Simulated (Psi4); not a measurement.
# C2H7NSi (SMILES C=C[SiH2]N) at HF/STO-3G

What is the energy change on altering one bond length of C2H7NSi at HF/STO-3G? 

The calculation is run with Psi4 1.11.

**1. The structure to begin with**

C2H7NSi has 11 atoms, charge 0, and is taken as a singlet. SMILES: `C=C[SiH2]N`. Geometry: relaxed at PBE0-D4/def2-TZVP. This is one conformer, not always the lowest.

Bond lengths: C1–C2 1.330 Å, C2–Si3 1.865 Å, Si3–N4 1.715 Å, C1–H5 1.087 Å, C1–H6 1.087 Å, C2–H7 1.091 Å, Si3–H8 1.488 Å, Si3–H9 1.488 Å, N4–H10 1.006 Å, N4–H11 1.006 Å. Some angles: C1–C2–Si3 123.1°, C2–Si3–N4 114.9°, C1–C2–H7 118.1°, Si3–C2–H7 118.8°, C2–C1–H5 122.6°, C2–C1–H6 121.2°, C2–Si3–H8 108.4°, C2–Si3–H9 108.4°, N4–Si3–H8 107.9°, N4–Si3–H9 108.0°.

**2. A single-point energy at HF/STO-3G**

Input file calc.in:

```
memory 1.6 GB

molecule geom {
  0 1
  C     -0.676100     1.337000    -0.945000
  C      0.089300     1.208600     0.135100
  Si     0.596500    -0.444500     0.832600
  N      0.002900    -1.803700    -0.028600
  H     -0.967100     2.304600    -1.344700
  H     -1.046800     0.465600    -1.479100
  H      0.433000     2.116700     0.631600
  H      0.099500    -0.536600     2.232600
  H      2.083200    -0.516700     0.836000
  H      0.404900    -2.086000    -0.906300
  H     -0.953800    -2.102100     0.056300
  units angstrom
  symmetry c1
}

set basis STO-3G
set puream true
set scf_type pk

energy_value, wavefunction = energy('hf', return_wfn=True)
```

On the command line:

```console
$ psi4 -i calc.in -o calc.out -n 1
```

calc.out (excerpt; [...] marks lines left out):

```text
[...]
  Running in c1 symmetry.
[...]
  Nuclear repulsion =  159.293227869650366
[...]
  Multiplicity = 1
[...]
  Nalpha       = 20
  Nbeta        = 20
[...]
    Number of basis functions: 31
[...]
   @RHF iter   1:  -418.16953867177568   -3.37738e+00   6.00354e-03 ADIIS/DIIS
[...]
   @RHF iter   7:  -418.19530587168180   -8.83864e-09   5.53118e-07 DIIS
[...]
    Orbital Energies [Eh]
    ---------------------
    Doubly Occupied:
       1A    -68.008277     2A    -15.230819     3A    -11.005832
       4A    -10.970970     5A     -5.982818     6A     -4.008614
       7A     -4.008585     8A     -4.008052     9A     -1.048809
      10A     -0.966245    11A     -0.739107    12A     -0.650254
      13A     -0.578880    14A     -0.570841    15A     -0.506489
      16A     -0.448478    17A     -0.423012    18A     -0.400704
      19A     -0.309625    20A     -0.297231
[...]
  @RHF Final Energy:  -418.19530587168180
   => Energetics <=
    Nuclear Repulsion Energy =            159.2932278696503658
    One-Electron Energy =                -894.6497410574556852
    Two-Electron Energy =                 317.1612073161235799
    Total Energy =                       -418.1953058716817964
[...]
 Multipole Moments:
 ------------------------------------------------------------------------------------
     Multipole            Electronic (a.u.)      Nuclear  (a.u.)        Total (a.u.)
 ------------------------------------------------------------------------------------
 L = 1.  Multiply by 2.5417464519 to convert [e a0] to [Debye]
 Dipole X            :          0.6887884           -0.8151362           -0.1263478
 Dipole Y            :         -0.2922892            0.3393272            0.0470381
 Dipole Z            :          0.9692380           -1.1465533           -0.1773153
 Magnitude           :                                                    0.2227489
[...]
```

It took 1.6 s on 1 thread of Intel Xeon 6975P-C (Granite Rapids), shared host; peak memory 0.18 GiB.

**3. The distorted shape at the same level**

Input file calc.dat:

```
memory 1600 MB

molecule {
  C     -0.484756     1.396681    -0.961980
  C      0.280644     1.268281     0.118120
  Si     0.787844    -0.384819     0.815620
  N      0.194244    -1.744019    -0.045580
  H     -0.775756     2.364281    -1.361680
  H     -0.855456     0.525281    -1.496080
  H      0.624344     2.176381     0.614620
  H      0.290844    -0.476919     2.215620
  H      2.274544    -0.457019     0.819020
  H      0.596244    -2.026319    -0.923280
  H     -0.953800    -2.102100     0.056300
  symmetry c1
}

set globals {
  basis STO-3G
  puream true
  scf_type pk
}

e, wfn = energy("scf", return_wfn=True)
print_variables()
```

On the command line:

```console
$ psi4 -n 1 calc.dat calc.out
```

calc.out (excerpt; [...] marks lines left out):

```text
[...]
  Running in c1 symmetry.
[...]
  Nuclear repulsion =  158.382919191674944
[...]
  Multiplicity = 1
[...]
  Nalpha       = 20
  Nbeta        = 20
[...]
    Number of basis functions: 31
[...]
   @RHF iter   1:  -418.13513535343316   -3.51085e+00   6.38297e-03 DIIS/ADIIS
[...]
   @RHF iter   8:  -418.16565622616417   -3.33284e-09   2.59183e-07 DIIS
[...]
    Orbital Energies [Eh]
    ---------------------
    Doubly Occupied:
       1A    -68.009408     2A    -15.234462     3A    -11.005645
       4A    -10.970687     5A     -5.984047     6A     -4.009884
       7A     -4.009728     8A     -4.009275     9A     -1.022379
      10A     -0.964807    11A     -0.737935    12A     -0.646232
      13A     -0.570662    14A     -0.537914    15A     -0.502144
      16A     -0.440118    17A     -0.417976    18A     -0.399677
      19A     -0.309473    20A     -0.291083
[...]
  @RHF Final Energy:  -418.16565622616417
   => Energetics <=
    Nuclear Repulsion Energy =            158.3829191916749437
    One-Electron Energy =                -892.9500928995380491
    Two-Electron Energy =                 316.4015174816988747
    Total Energy =                       -418.1656562261641739
[...]
 Multipole Moments:
 ------------------------------------------------------------------------------------
     Multipole            Electronic (a.u.)      Nuclear  (a.u.)        Total (a.u.)
 ------------------------------------------------------------------------------------
 L = 1.  Multiply by 2.5417464519 to convert [e a0] to [Debye]
 Dipole X            :          0.8683173           -0.9771384           -0.1088211
 Dipole Y            :         -0.2336817            0.2887981            0.0551164
 Dipole Z            :          0.9549267           -1.1321771           -0.1772504
 Magnitude           :                                                    0.2151687
[...]
```

Wall time 1.5 s (1 thread of Intel Xeon 6975P-C (Granite Rapids), shared host); peak memory 0.18 GiB.

**4. Summary of results**

At HF/STO-3G:

| quantity | value |
| --- | --- |
| first shape: total energy | -418.19531 Eh |
| first shape: dipole moment | 0.57 D |
| first shape: HOMO energy | -8.09 eV |
| first shape: LUMO energy | 8.64 eV |
| first shape: HOMO–LUMO gap | 16.72 eV |
| distorted shape: total energy | -418.16566 Eh |
| distorted shape: dipole moment | 0.55 D |
| distorted shape: HOMO energy | -7.92 eV |
| distorted shape: LUMO energy | 8.63 eV |
| distorted shape: HOMO–LUMO gap | 16.55 eV |
| energy change with the N4–H11 bond stretched from 1.006 to 1.207 Å | 0.807 eV |

**Reading.** With the N4–H11 bond stretched from 1.006 to 1.207 Å the energy rises by 0.81 eV (77.8 kJ/mol). The first shape isn't relaxed at this level, so the change isn't measured from a minimum. The minimal basis adds a large error of its own.
